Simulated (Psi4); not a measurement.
# UMP2/cc-pVQZ (density fitting, density fitting for correlation, sweep point 5) run of CH2F3Si (SMILES [CH2][Si](F)(F)F)

What is the vertical doublet–quartet gap of CH2F3Si at UMP2/cc-pVQZ (density fitting, density fitting for correlation, sweep point 5)? 

The results are computed with Psi4 1.11.

### Step 1. The structure to begin with

The species is CH2F3Si (7 atoms), meant as a doublet with charge 0. As SMILES, `[CH2][Si](F)(F)F`. The shape is that of a PBE0-D4/def2-TZVP optimisation.

Bond lengths: C1–Si2 1.812 Å, Si2–F3 1.577 Å, Si2–F4 1.578 Å, Si2–F5 1.577 Å, C1–H6 1.084 Å, C1–H7 1.084 Å. Angles: C1–Si2–F3 111.1°, C1–Si2–F4 112.7°, C1–Si2–F5 111.2°, F3–Si2–F4 106.8°, F3–Si2–F5 108.2°, F4–Si2–F5 106.7°, Si2–C1–H6 122.2°, Si2–C1–H7 122.2°, H6–C1–H7 115.6°.

### Step 2. The energy at UMP2/cc-pVQZ (density fitting, density fitting for correlation, sweep point 5)

input.in reads:

```
memory 1.6 GB

molecule {
  0 2
  C     -0.691800     0.401700     0.763500
  Si     0.442900    -0.260900    -0.483500
  F      0.009400     0.178500    -1.934200
  F      0.495400    -1.838000    -0.481100
  F      1.916900     0.241300    -0.236600
  H     -1.731100     0.616200     0.542200
  H     -0.380400     0.593100     1.784100
  symmetry c1
}

set {
  basis           cc-pVQZ
  reference       uhf
  puream          true
  scf_type        df
  num_frozen_docc 9
  maxiter         100
}

energy_value, wavefunction = energy('mp2', return_wfn=True)
```

On the command line:

```sh
psi4 -i input.in -o input.out -n 1
```

input.out:

```text
[...]
  Running in c1 symmetry.
[...]
  Nuclear repulsion =  252.903389313826551
[...]
  Multiplicity = 2
[...]
  Nalpha       = 25
  Nbeta        = 24
[...]
    Number of basis functions: 339
[...]
   @DF-UHF iter   1:  -626.55201636326115   -1.18242e+00   1.57462e-03 ADIIS/DIIS
[...]
   @DF-UHF iter  12:  -626.65494211700502   -1.02773e-10   8.79282e-09 DIIS
[...]
   @S^2 Observed:                7.601454097E-01
[...]
    Orbital Energies [Eh]
    ---------------------
    Alpha Occupied:
       1A    -68.880766     2A    -26.308407     3A    -26.308234
       4A    -26.306423     5A    -11.267695     6A     -6.216234
       7A     -4.325553     8A     -4.325461     9A     -4.323295
      10A     -1.633920    11A     -1.606143    12A     -1.604525
      13A     -0.989237    14A     -0.815095    15A     -0.745997
      16A     -0.745216    17A     -0.718947    18A     -0.695462
      19A     -0.694215    20A     -0.669942    21A     -0.667532
      22A     -0.650504    23A     -0.612201    24A     -0.562817
      25A     -0.436410
    Alpha Virtual:
[...]
  @DF-UHF Final Energy:  -626.65494211700502
   => Energetics <=
    Nuclear Repulsion Energy =            252.9033893138265512
    One-Electron Energy =               -1375.4920826761785975
    Two-Electron Energy =                 495.9337512453469685
    Total Energy =                       -626.6549421170050209
  UHF NO Occupations:
  HONO-2 :   23  A 1.9992120
  HONO-1 :   24  A 1.9963506
  HONO-0 :   25  A 1.0000000
  LUNO+0 :   26  A 0.0036494
  LUNO+1 :   27  A 0.0007880
[...]
 Multipole Moments:
 ------------------------------------------------------------------------------------
     Multipole            Electronic (a.u.)      Nuclear  (a.u.)        Total (a.u.)
 ------------------------------------------------------------------------------------
 L = 1.  Multiply by 2.5417464519 to convert [e a0] to [Debye]
 Dipole X            :          3.1812440           -3.8020410           -0.6207970
 Dipole Y            :         -1.8432251            2.1999371            0.3567120
 Dipole Z            :         -3.4959675            4.1778927            0.6819252
 Magnitude           :                                                    0.9887641
[...]
```

Run time: 33 s. Hardware: 1 thread of Intel Xeon Platinum 8488C (Sapphire Rapids), shared host; peak memory 1.1 GiB.

### Step 3. The quartet, same level

input.dat reads:

```
memory 1600 mb

molecule {
  0 4
  C     -0.691800     0.401700     0.763500
  Si     0.442900    -0.260900    -0.483500
  F      0.009400     0.178500    -1.934200
  F      0.495400    -1.838000    -0.481100
  F      1.916900     0.241300    -0.236600
  H     -1.731100     0.616200     0.542200
  H     -0.380400     0.593100     1.784100
  symmetry c1
}

set {
  reference uhf
  puream true
  scf_type df
  num_frozen_docc 9
  maxiter 100
}

energy('mp2/cc-pVQZ')
```

On the command line:

```sh
psi4 -n 1 input.dat output.dat
```

output.dat:

```text
[...]
  Running in c1 symmetry.
[...]
  Nuclear repulsion =  252.903389313826551
[...]
  Multiplicity = 4
[...]
  Nalpha       = 26
  Nbeta        = 23
[...]
    Number of basis functions: 339
[...]
   @DF-UHF iter   1:  -626.13845365910504   -7.68856e-01   1.55420e-03 ADIIS/DIIS
[...]
   @DF-UHF iter  36:  -626.27913799998601   -4.62705e-11   3.27240e-09 DIIS
[...]
   @S^2 Observed:                3.761201171E+00
[...]
    Orbital Energies [Eh]
    ---------------------
    Alpha Occupied:
       1A    -69.000994     2A    -26.371522     3A    -26.367377
       4A    -26.367026     5A    -11.397177     6A     -6.332705
       7A     -4.446039     8A     -4.438739     9A     -4.438403
      10A     -1.694334    11A     -1.666007    12A     -1.664051
      13A     -1.158741    14A     -0.886868    15A     -0.806686
      16A     -0.804985    17A     -0.797999    18A     -0.753641
      19A     -0.751112    20A     -0.734031    21A     -0.723494
      22A     -0.718943    23A     -0.707847    24A     -0.704191
      25A     -0.566386    26A     -0.114800
    Alpha Virtual:
[...]
  @DF-UHF Final Energy:  -626.27913799998601
   => Energetics <=
    Nuclear Repulsion Energy =            252.9033893138265512
    One-Electron Energy =               -1371.4933601804546015
    Two-Electron Energy =                 492.3108328666419311
    Total Energy =                       -626.2791379999860055
  UHF NO Occupations:
  HONO-2 :   24  A 1.0000000
  HONO-1 :   25  A 1.0000000
  HONO-0 :   26  A 1.0000000
  LUNO+0 :   27  A 0.0038856
  LUNO+1 :   28  A 0.0008343
[...]
 Multipole Moments:
 ------------------------------------------------------------------------------------
     Multipole            Electronic (a.u.)      Nuclear  (a.u.)        Total (a.u.)
 ------------------------------------------------------------------------------------
 L = 1.  Multiply by 2.5417464519 to convert [e a0] to [Debye]
 Dipole X            :          4.3225100           -3.8020410            0.5204690
 Dipole Y            :         -2.3155047            2.1999371           -0.1155676
 Dipole Z            :         -4.3789613            4.1778927           -0.2010685
 Magnitude           :                                                    0.5698003
[...]
```

Run time: 55 s. Hardware: 1 thread of Intel Xeon Platinum 8488C (Sapphire Rapids), shared host; peak memory 1.1 GiB.

### Step 4. What came out

Level: UMP2/cc-pVQZ (density fitting, density fitting for correlation, sweep point 5), 9 core orbitals frozen.

| quantity | value |
| --- | --- |
| doublet: total energy | -627.74593 Eh |
| doublet: HOMO energy (Hartree–Fock orbitals) (highest over α and β) | -11.88 eV |
| doublet: LUMO energy (Hartree–Fock orbitals) (lowest over α and β) | 1.27 eV |
| doublet: correlation energy (9 core orbitals frozen) | -1091.0 mEh |
| doublet: ⟨S²⟩ of the reference determinant | 0.760 |
| quartet: total energy | -627.36192 Eh |
| quartet: HOMO energy (Hartree–Fock orbitals) (highest over α and β) | -3.12 eV |
| quartet: correlation energy (9 core orbitals frozen) | -1082.8 mEh |
| quartet: ⟨S²⟩ of the reference determinant | 3.761 |
| vertical energy of the quartet above the doublet | 10.449 eV |

At this shape the quartet lies 10.45 eV (1008 kJ/mol) above the doublet.
